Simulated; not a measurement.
# Cd2Pt: one candidate structure, part 3 of 3

Where does Cd2Pt go from the start given, MoSi2 (C11b) type (I4/mmm, No. 139)?

DFT PBE, scalar-relativistic, plane waves, PAW. Earlier steps stand in the parts before.

**4. Relaxing cell and atoms**

input.yaml

```yaml
crystal:
  lattice:
    - [-1.7735733921, 1.7735733921, 4.4993173095]
    - [1.7735733921, -1.7735733921, 4.4993173095]
    - [1.7735733921, 1.7735733921, -4.4993173095]
  atoms:
    - { symbol: Cd, position: [0.6599370147, 0.6599370147, 0.0] }
    - { symbol: Cd, position: [0.3400629853, 0.3400629853, 0.0] }
    - { symbol: Pt, position: [0.0, 0.0, 0.0] }
basis:
  ecutwfc: 420
kpoints:
  mp_grid: { grid: [18, 18, 18] }
hamiltonian:
  xc: pbe
scf:
  occupations: { method: gaussian, width: 0.1 }
output:
  forces: true
  stress: true
  eigenvalues: true
relax:
  adjacent_minimum: "off"
  f_tol: 0.01
  max_steps: 80
  cell: { stress_tol: 0.05 }
```

The run is started by

```sh
> dft run input.yaml --threads 1 --pin off --max-ram 2560MiB --backend cpu --events-out ev --progress --plain --runs-dir out
```

What it wrote:

```text
Warning: RAYON_NUM_THREADS=1 ignored (pool sized by the plan → 1); use --threads N
basis.fft_grid_basis auto: the FFT boxes are laid along the combinations [[1, 0, 1], [0, 1, 1], [0, 0, 1]] of the cell's own vectors, 3.547, 3.547 and 5.151 Å long. The dense box has 24×24×36 points. Along the cell's own vectors, as sized, it would have 36×36×36, 2.25 times as many. Of the 16 symmetry operations that the crystal satisfies within crystal.symmetry.tolerance (time reversal apart; of a slab, those that keep its plane) the dense box along the cell's own vectors carries 16, and the one as laid loses 12 of those. basis.fft_grid_basis: typed keeps the cell's own vectors: state it where this run's energies or levels are differenced outside the engine with another run's, or held beside a run that keeps those vectors.
Engine: dft, aarch64-unknown-linux-gnu
Pseudopotentials: kind: paw
Pseudopotential: Cd, paw, valence charge 20, recommended cutoff 420 eV (normal), Cd.paw
Pseudopotential: Pt, paw, valence charge 18, recommended cutoff 420 eV (normal), Pt.paw
Functional definition: PBE
  parameter kappa = 0.804
  parameter beta = 0.06672455060314922
  exchange = pbe_x(kappa = kappa, mu = beta*pi^2/3)
  correlation = pbe_c(beta = beta)
Crystal: 3 atoms, lattice volume = 56.612 Å³
Basis set: ecut = 420 eV, 1087 PW (Γ), FFT grids on a1+a3, a2+a3, a3, exchange–correlation on 48×48×72 points (8 copies of the dense FFT grid, shifted against one another)
Bands: 35, of which v1, the nominal top of the filled ones, is band 29 counted from 1 (28 counted from 0)
Symmetry: 16 space group operations
Space group: I4/mmm (ITA 139), of the structure as read, at distance tolerance 3.8e-5 Å
k-points: 480 of 5832
Non-local potential: Cd, projectors of the file, l = 0: 3, l = 1: 2, l = 2: 2, l = 3: 1
Non-local potential: Pt, projectors of the file, l = 0: 3, l = 1: 2, l = 2: 2, l = 3: 1
PAW form: soft (Blöchl's): semilocal exchange-correlation on the pseudo side does not see the compensation charge
PAW one-centre angular grid: Cd, 590 points (default); XC on 64 Gauss nodes
PAW one-centre angular grid: Pt, 590 points (default); XC on 64 Gauss nodes
Initial density: superposition of atomic densities (neutral atoms: chi_scale 0, normalization atom), corrected by the library's trained network
Initial wavefunctions: pseudopotential atomic-orbital guess
Functional: x = pbe(κ = 0.804, μ = 0.2195149727645171), c = pbe(β = 0.06672455060314922)
SCF iter   1: F=—  HF=-29032.513095 eV  |F-HF|=—  |Δ(HF+E_count)|=         —  Δρ=2.55e-3  dr2=2.59e-3  ethr=1.77e-3  ⟨swp⟩=5.7  Hψ=59442  notcnv=0  defer=94
preconditioner: auto → Kerker (q_TF=auto, 2.739 Å⁻¹)  [metal: Δε(μ)=0.008 eV  Ē_g=11.930 eV  σ=0.100 eV  W_gap=0.04  n_scr=14 (ndim 8)  ℏωp=28.8 eV  f_vac=0.000  D(μ)=0.98/eV (n_scr^D=2)]
SCF iter   2: F=—  HF=-29032.514313 eV  |F-HF|=—  |Δ(HF+E_count)|=   1.22e-3  Δρ=1.48e-3  dr2=9.55e-4  ethr=4.46e-6  ⟨swp⟩=2.6  Hψ=29208  notcnv=0  defer=109
SCF iter   3: F=—  HF=-29032.514222 eV  |F-HF|=—  |Δ(HF+E_count)|=   9.06e-5  Δρ=3.27e-4  dr2=1.05e-4  ethr=1.65e-6  ⟨swp⟩=2.1  Hψ=19152  notcnv=0  defer=109
SCF iter   4: F=—  HF=-29032.514210 eV  |F-HF|=—  |Δ(HF+E_count)|=   1.25e-5  Δρ=1.44e-4  dr2=1.37e-5  ethr=1.81e-7  ⟨swp⟩=1.9  Hψ=17733  notcnv=0  defer=109
SCF iter   5: F=—  HF=-29032.514221 eV  |F-HF|=—  |Δ(HF+E_count)|=   1.10e-5  Δρ=2.75e-5  dr2=7.66e-7  ethr=2.36e-8  ⟨swp⟩=2.0  Hψ=18486  notcnv=0  defer=109
SCF iter   6: F=-29032.514220 eV  HF=-29032.514221 eV  |F-HF|=1.78e-8  |Δ(HF+E_count)|=   8.55e-8  Δρ=8.04e-6  dr2=4.18e-8  ethr=1.72e-10  ⟨swp⟩=5.9  Hψ=67491  notcnv=0
SCF 1 converged in 6 iterations: F = -29032.514220 eV  dr2 = 4.18e-8
relax step   1: F+E_penalty+E_count = -29032.51422048 eV  Δ(F+E_penalty+E_count) = +0.000e0 eV  max|allowed force component| = 1.481e-2 eV/Å  Δτ_max = 0.0000 Å  P = -0.061 GPa  Ω = 56.612 Å³  (6 SCF iters, dr2 threshold 1.00e-7 eV, accepted)
Crystal: 3 atoms, lattice volume = 56.491 Å³
Basis set: ecut = 420 eV, 1095 PW (Γ), FFT grids on a1+a3, a2+a3, a3, exchange–correlation on 48×48×72 points (8 copies of the dense FFT grid, shifted against one another)
Initial density: handed on by an earlier stage of this run
Initial wavefunctions: those handed on with the density
iter 1 solved again at ethr=4.70e-7 eV; its pass at ethr=3.10e-3 eV (dr2=2.73e-4 eV) is discarded
SCF iter   1: F=—  HF=-29032.514845 eV  |F-HF|=—  |Δ(HF+E_count)|=         —  Δρ=4.64e-4  dr2=1.51e-4  ethr=4.70e-7  ⟨swp⟩=2.2  Hψ=78590  notcnv=0
preconditioner: auto → Kerker (q_TF=auto, 2.740 Å⁻¹)  [metal: Δε(μ)=0.024 eV  Ē_g=11.935 eV  σ=0.100 eV  W_gap=0.14  n_scr=14 (ndim 8)  ℏωp=28.8 eV  f_vac=0.000  D(μ)=1.01/eV (n_scr^D=2)]
SCF iter   2: F=—  HF=-29032.514841 eV  |F-HF|=—  |Δ(HF+E_count)|=   3.65e-6  Δρ=2.33e-4  dr2=3.19e-5  ethr=2.60e-7  ⟨swp⟩=1.4  Hψ=17015  notcnv=0
SCF iter   3: F=—  HF=-29032.514835 eV  |F-HF|=—  |Δ(HF+E_count)|=   6.08e-6  Δρ=6.49e-5  dr2=3.86e-6  ethr=5.50e-8  ⟨swp⟩=2.2  Hψ=24550  notcnv=0
SCF iter   4: F=—  HF=-29032.514835 eV  |F-HF|=—  |Δ(HF+E_count)|=   4.54e-7  Δρ=2.04e-5  dr2=2.74e-7  ethr=6.66e-9  ⟨swp⟩=2.0  Hψ=23251  notcnv=0
SCF iter   5: F=-29032.514835 eV  HF=-29032.514835 eV  |F-HF|=1.82e-8  |Δ(HF+E_count)|=   4.83e-8  Δρ=6.30e-6  dr2=3.18e-8  ethr=3.86e-10  ⟨swp⟩=4.2  Hψ=50262  notcnv=0
SCF 2 converged in 5 iterations: F = -29032.514835 eV  dr2 = 3.18e-8
relax step   2: F+E_penalty+E_count = -29032.51483478 eV  Δ(F+E_penalty+E_count) = -6.143e-4 eV  max|allowed force component| = 2.114e-2 eV/Å  Δτ_max = 0.0021 Å  P = +0.076 GPa  Ω = 56.491 Å³  energy of the carried Pulay correction = +5.330e-5 eV  (5 SCF iters, dr2 threshold 2.24e-7 eV, accepted)
Crystal: 3 atoms, lattice volume = 56.536 Å³
iter 1 solved again at ethr=1.17e-7 eV; its pass at ethr=3.10e-3 eV (dr2=6.81e-5 eV) is discarded
SCF iter   1: F=—  HF=-29032.515142 eV  |F-HF|=—  |Δ(HF+E_count)|=         —  Δρ=5.32e-4  dr2=6.91e-5  ethr=1.17e-7  ⟨swp⟩=2.3  Hψ=88181  notcnv=0
preconditioner: auto → Kerker (q_TF=auto, 2.740 Å⁻¹)  [metal: Δε(μ)=0.007 eV  Ē_g=11.931 eV  σ=0.100 eV  W_gap=0.04  n_scr=22 (ndim 8)  ℏωp=28.8 eV  f_vac=0.000  D(μ)=1.05/eV (n_scr^D=2)]
SCF iter   2: F=—  HF=-29032.515142 eV  |F-HF|=—  |Δ(HF+E_count)|=   1.82e-7  Δρ=2.83e-4  dr2=1.94e-5  ethr=1.17e-7  ⟨swp⟩=1.1  Hψ=17865  notcnv=0
SCF iter   3: F=—  HF=-29032.515141 eV  |F-HF|=—  |Δ(HF+E_count)|=   1.08e-6  Δρ=3.93e-5  dr2=5.55e-7  ethr=3.35e-8  ⟨swp⟩=2.1  Hψ=24529  notcnv=0
SCF iter   4: F=-29032.515141 eV  HF=-29032.515141 eV  |F-HF|=1.88e-8  |Δ(HF+E_count)|=   1.49e-7  Δρ=1.22e-5  dr2=9.47e-8  ethr=2.01e-10  ⟨swp⟩=5.1  Hψ=59733  notcnv=0
SCF 3 converged in 4 iterations: F = -29032.515141 eV  dr2 = 9.47e-8
relax step   3: F+E_penalty+E_count = -29032.51514094 eV  Δ(F+E_penalty+E_count) = -3.062e-4 eV  max|allowed force component| = 8.077e-3 eV/Å  Δτ_max = 0.0055 Å  P = +0.016 GPa  Ω = 56.536 Å³  energy of the carried Pulay correction = +3.348e-5 eV  (4 SCF iters, dr2 threshold 1.17e-7 eV, accepted)
Crystal: 3 atoms, lattice volume = 56.585 Å³
iter 1 solved again at ethr=2.87e-8 eV; its pass at ethr=3.10e-3 eV (dr2=1.66e-5 eV) is discarded
SCF iter   1: F=—  HF=-29032.515102 eV  |F-HF|=—  |Δ(HF+E_count)|=         —  Δρ=1.23e-4  dr2=5.80e-6  ethr=2.87e-8  ⟨swp⟩=2.6  Hψ=73397  notcnv=0
preconditioner: auto → Kerker (q_TF=auto, 2.740 Å⁻¹)  [metal: Δε(μ)=0.016 eV  Ē_g=11.927 eV  σ=0.100 eV  W_gap=0.09  n_scr=22 (ndim 8)  ℏωp=28.8 eV  f_vac=0.000  D(μ)=1.06/eV (n_scr^D=2)]
SCF iter   2: F=—  HF=-29032.515118 eV  |F-HF|=—  |Δ(HF+E_count)|=   1.59e-5  Δρ=6.52e-5  dr2=1.40e-6  ethr=1.00e-8  ⟨swp⟩=2.2  Hψ=22239  notcnv=0
SCF iter   3: F=—  HF=-29032.515118 eV  |F-HF|=—  |Δ(HF+E_count)|=   1.67e-7  Δρ=1.55e-5  dr2=9.19e-8  ethr=2.42e-9  ⟨swp⟩=2.0  Hψ=22182  notcnv=0
SCF iter   4: F=—  HF=-29032.515118 eV  |F-HF|=—  |Δ(HF+E_count)|=   1.71e-8  Δρ=4.58e-6  dr2=8.96e-9  ethr=1.58e-10  ⟨swp⟩=2.0  Hψ=24554  notcnv=0
SCF iter   5: F=-29032.515118 eV  HF=-29032.515118 eV  |F-HF|=1.78e-10  |Δ(HF+E_count)|=   2.28e-9  Δρ=1.09e-6  dr2=7.59e-10  ethr=1.49e-11  ⟨swp⟩=3.7  Hψ=47398  notcnv=0
SCF 4 converged in 5 iterations: F = -29032.515118 eV  dr2 = 7.59e-10
relax step   4: F+E_penalty+E_count = -29032.51511803 eV  Δ(F+E_penalty+E_count) = +2.291e-5 eV  max|allowed force component| = 6.171e-3 eV/Å  Δτ_max = 0.0007 Å  P = -0.098 GPa  Ω = 56.585 Å³  energy of the carried Pulay correction = +1.166e-5 eV  (5 SCF iters, dr2 threshold 8.63e-9 eV, rejected (line search))
Crystal: 3 atoms, lattice volume = 56.535 Å³
iter 1 solved again at ethr=9.76e-9 eV; its pass at ethr=3.10e-3 eV (dr2=5.66e-6 eV) is discarded
SCF iter   1: F=—  HF=-29032.515139 eV  |F-HF|=—  |Δ(HF+E_count)|=         —  Δρ=8.01e-5  dr2=4.82e-6  ethr=9.76e-9  ⟨swp⟩=2.0  Hψ=72677  notcnv=0
preconditioner: auto → Kerker (q_TF=auto, 2.740 Å⁻¹)  [metal: Δε(μ)=0.013 eV  Ē_g=11.933 eV  σ=0.100 eV  W_gap=0.07  n_scr=22 (ndim 8)  ℏωp=28.8 eV  f_vac=0.000  D(μ)=1.05/eV (n_scr^D=2)]
SCF iter   2: F=—  HF=-29032.515156 eV  |F-HF|=—  |Δ(HF+E_count)|=   1.65e-5  Δρ=3.17e-5  dr2=3.85e-7  ethr=8.30e-9  ⟨swp⟩=2.0  Hψ=19115  notcnv=0
SCF iter   3: F=—  HF=-29032.515156 eV  |F-HF|=—  |Δ(HF+E_count)|=   5.87e-8  Δρ=1.31e-5  dr2=5.01e-8  ethr=6.64e-10  ⟨swp⟩=2.1  Hψ=21585  notcnv=0
SCF iter   4: F=—  HF=-29032.515156 eV  |F-HF|=—  |Δ(HF+E_count)|=  3.06e-10  Δρ=1.81e-6  dr2=9.43e-10  ethr=8.64e-11  ⟨swp⟩=2.0  Hψ=24703  notcnv=0
SCF iter   5: F=—  HF=-29032.515156 eV  |F-HF|=—  |Δ(HF+E_count)|=  4.47e-10  Δρ=5.02e-7  dr2=1.66e-10  ethr=1.63e-12  ⟨swp⟩=2.0  Hψ=29620  notcnv=0
SCF iter   6: F=-29032.515156 eV  HF=-29032.515156 eV  |F-HF|=1.46e-11  |Δ(HF+E_count)|=  1.09e-11  Δρ=1.09e-7  dr2=4.22e-12  ethr=1.00e-12  ⟨swp⟩=5.0  Hψ=63043  notcnv=0
SCF 5 converged in 6 iterations: F = -29032.515156 eV  dr2 = 4.22e-12
relax step   5: F+E_penalty+E_count = -29032.51515585 eV  Δ(F+E_penalty+E_count) = -1.491e-5 eV  max|allowed force component| = 3.738e-4 eV/Å  Δτ_max = 0.0005 Å  P = +0.004 GPa  Ω = 56.535 Å³  energy of the carried Pulay correction = +3.399e-5 eV  (6 SCF iters, accepted)
Initial wavefunctions: pseudopotential atomic-orbital guess (no wavefunctions were taken with the density)
iter 1 solved again at ethr=4.99e-9 eV; its pass at ethr=3.10e-3 eV (dr2=2.89e-6 eV) is discarded
SCF iter   1: F=—  HF=-29032.515101 eV  |F-HF|=—  |Δ(HF+E_count)|=         —  Δρ=4.24e-5  dr2=8.09e-8  ethr=4.99e-9  ⟨swp⟩=3.8  Hψ=106046  notcnv=0
preconditioner: auto → Kerker (q_TF=auto, 2.740 Å⁻¹)  [metal: Δε(μ)=0.012 eV  Ē_g=11.933 eV  σ=0.100 eV  W_gap=0.07  n_scr=22 (ndim 8)  ℏωp=28.8 eV  f_vac=0.000  D(μ)=1.05/eV (n_scr^D=2)]
SCF iter   2: F=—  HF=-29032.515115 eV  |F-HF|=—  |Δ(HF+E_count)|=   1.41e-5  Δρ=2.19e-5  dr2=2.15e-8  ethr=1.39e-10  ⟨swp⟩=2.1  Hψ=28226  notcnv=0
SCF iter   3: F=—  HF=-29032.515115 eV  |F-HF|=—  |Δ(HF+E_count)|=   6.13e-7  Δρ=8.84e-7  dr2=1.21e-10  ethr=3.71e-11  ⟨swp⟩=2.3  Hψ=27239  notcnv=0
SCF iter   4: F=-29032.515115 eV  HF=-29032.515115 eV  |F-HF|=0.00e0  |Δ(HF+E_count)|=  1.56e-10  Δρ=2.35e-7  dr2=1.30e-11  ethr=1.00e-12  ⟨swp⟩=5.5  Hψ=72111  notcnv=0
SCF 6 converged in 4 iterations: F = -29032.515115 eV  dr2 = 1.30e-11
relax step   6: F+E_penalty+E_count = -29032.51511539 eV  Δ(F+E_penalty+E_count) = +4.046e-5 eV  max|allowed force component| = 3.833e-4 eV/Å  Δτ_max = 0.0000 Å  P = +0.004 GPa  Ω = 56.535 Å³  stress off target by 1.58e-2 GPa  SCF on the basis re-selected at this cell (its energy is not comparable with the rows above)  (4 SCF iters)
basis re-selected at this cell: Δ(F+E_penalty+E_count) = +4.046e-5 eV, ΔP = -0.000 GPa vs the last step (what re-selecting the basis moved, of the pressure what is left beyond the Pulay correction that the steps carried, after the strain that the cell walked since its last selection, with what the two solves' SCF thresholds leave and, on support functions, any second-order correction that the steps lacked; it is no measure of the basis error at this ecutwfc). This SCF's stress stands 1.58e-2 GPa from its target on what of the cell is left free (relax.cell.stress_tol is 5.00e-2 GPa) and its largest allowed force component is 3.83e-4 eV/Å (relax.f_tol is 1.00e-2 eV/Å): within both
SCF converged after 4 iterations
Free energy (F): -29032.515115 eV
Harris-Foulkes:  -29032.515115 eV  (|F-HF|=0.00e0)
Internal energy: -29032.509850 eV  (E = F + TS)
E sigma→0 (E₀):  -29032.512483 eV
Entropy (-TS):   -0.005265 eV (-1.755 meV/atom)
Fermi energy:    17.104536 eV
--- Per-component energies (eV) ---
  E_band       = -905.460950
  E_kinetic    = 1648.616316
  E_local      = -7190.243763  (includes V_loc(G=0)·N_el)
  E_nonlocal   = 265.974633
  E_hartree    = 3241.909181
  E_xc         = -616.338324
  E_vxc        = -747.585737  (∫ρ·V_xc dr)
  E_paw        = -17618.933561  (= ΣΔE_a)
  E_vpaw       = -1366.041092  (= ΣTr[D̂ρ^β])
  E_aug_tail   = 0.000221  (compensation charges beyond the density's cutoff)
  E_ewald      = -8763.494554
  E_smearing   = -0.005265  (= −TS)
  E_closure    = 0.000000  (closes the sum)
  Σ components = -29032.515115   (vs F -29032.515115, Δ=0.00e0)
--- Forces (eV/Å), atoms counted from 1 ---
  atom   1  Cd    -0.00000000     0.00000000     0.00038334
  atom   2  Cd    -0.00000000    -0.00000000    -0.00038334
  atom   3  Pt    -0.00000000     0.00000000     0.00000000
  max |Σ_I F_I| component: 6.94e-18 eV/Å
--- Stress (GPa, compression-positive) ---
       -0.002387       0.000000       0.000000
        0.000000      -0.002387      -0.000000
        0.000000       0.000000       0.015788
  P = ⅓ Tr σ = 0.0037 GPa (0.037 kbar)
--- Band table (eV; the first three rows and the last of 480) ---
  k-point 0: bands = ["-85.5734", "-85.5679", "-80.5381", "-46.6489", "-46.6327", "-46.6327", "-46.6142", "-46.6142", "-46.6069", "-34.8183", "-34.7801", "-34.7801", "7.9292", "8.0579", "8.2098", "8.2119", "8.3422", "8.4369", "8.4369", "8.4522", "8.6249", "8.6249", "8.9755", "13.2610", "14.1661", "14.6846", "14.6846", "15.4146", "17.6677", "18.7746", "24.1782", "24.1782", "24.5261", "24.5261", "25.1211"]
  k-point 1: bands = ["-85.5733", "-85.5679", "-80.5381", "-46.6489", "-46.6329", "-46.6324", "-46.6147", "-46.6142", "-46.6068", "-34.8183", "-34.7805", "-34.7804", "7.9440", "8.1086", "8.2118", "8.2222", "8.3567", "8.4331", "8.4361", "8.4394", "8.6068", "8.6521", "8.9680", "13.3215", "14.1921", "14.6519", "14.6591", "15.3828", "17.8158", "18.8258", "23.3819", "23.4279", "23.9639", "23.9883", "26.2975"]
  k-point 2: bands = ["-85.5731", "-85.5681", "-80.5381", "-46.6488", "-46.6334", "-46.6316", "-46.6163", "-46.6142", "-46.6066", "-34.8181", "-34.7816", "-34.7815", "7.9861", "8.0722", "8.2503", "8.2894", "8.4001", "8.4358", "8.4377", "8.4544", "8.6275", "8.7080", "8.9603", "13.4828", "14.2716", "14.5762", "14.5817", "15.2809", "18.2231", "18.9884", "22.1976", "22.2603", "23.1056", "23.3989", "27.7527"]
  k-point 479: bands = ["-85.5718", "-85.5694", "-80.5381", "-46.6348", "-46.6348", "-46.6319", "-46.6239", "-46.6121", "-46.6121", "-34.8186", "-34.7800", "-34.7800", "7.6104", "7.7517", "8.1545", "8.1545", "8.3311", "8.6449", "8.7712", "8.8381", "8.9180", "8.9180", "10.0363", "10.6737", "14.1800", "15.0167", "15.0548", "15.0548", "15.4232", "20.7829", "20.7829", "24.7765", "25.2268", "26.8753", "29.5529"]
--- Relaxed structure (5 steps of the walk, 4 accepted, 1 SCFs on fresh bases) ---
  F+E_penalty+E_count = -29032.51511539 eV   max|allowed force component| = 3.833e-4 eV/Å   (the final SCF, on the basis selected at the relaxed cell)
  cell:  # Å, volume = 56.5346 Å³
    - [-1.7636073016742246, 1.7636073016742246, 4.544130275322311]
    - [1.7636073016742246, -1.7636073016742246, 4.544130275322311]
    - [1.7636073016742246, 1.7636073016742246, -4.544130275322311]
  atoms:
    - { symbol: Cd, position: [0.6596174639748948, 0.6596174639748948, 2.3040164179760866e-34] }
    - { symbol: Cd, position: [0.3403825360251052, 0.3403825360251052, 3.375493832630454e-35] }
    - { symbol: Pt, position: [2.81132102395993e-20, 2.811321023959938e-20, -9.395612265882025e-35] }
```

It took 3.7 min on 1 thread of Arm Neoverse V2, shared host; peak memory 0.85 GiB.

The steps of the relaxation:

```csv
step,energy from step 1 (eV/cell),largest force component (eV/Å),pressure (GPa),volume (Å³)
1,0.0000,0.0148,-0.06,56.61
2,-0.0006,0.0211,0.08,56.49
3,-0.0009,0.0081,0.02,56.54
4,-0.0009,0.0062,-0.10,56.59
5,-0.0009,0.0004,0.00,56.53
6,-0.0009,0.0004,0.00,56.53
```

Step 1 is the start. Step 6 repeats the geometry before it on a plane-wave basis chosen anew for that cell, so its energy need not be comparable with the rows above. Step 4 was tried and not accepted.

Lengths and angles in the start's conventional setting:

|  | before | after | change |
| --- | --- | --- | --- |
| a (Å) | 3.547 | 3.527 | -0.6 % |
| b (Å) | 3.547 | 3.527 | -0.6 % |
| c (Å) | 8.999 | 9.088 | +1.0 % |
| volume (Å³/atom) | 18.87 | 18.84 | -0.1 % |
| shortest distance (Å) | 2.878 | 2.885 | +0.2 % |
| space group (0.01 Å) | I4/mmm | I4/mmm | same |

Forces and stress were held to the start's 16 operations: a distortion of lower symmetry was not tested.

**5. Results**

This closing draws on all 3 parts. Changes of volume or cell count from the first structure of part 1.

Formation energies count from the elements, computed with the same settings in runs not shown here.

| quantity | value |
| --- | --- |
| cell (conventional) | a = 3.527 Å, b = 3.527 Å, c = 9.088 Å, α = 90.00°, β = 90.00°, γ = 90.00° |
| space group | I4/mmm (No. 139) |
| volume | 18.84 Å³/atom |
| gap on the mesh | none (metal) |
| formation energy from the elements | -0.197 eV/atom |

What this shows: The space group stayed I4/mmm, and from the first guess the volume went from 20.23 to 18.84 Å³/atom. With -0.20 eV/atom it lies under the elements, which doesn't yet make it stable against other compounds of them. Spin-orbit coupling is left out for Pt.
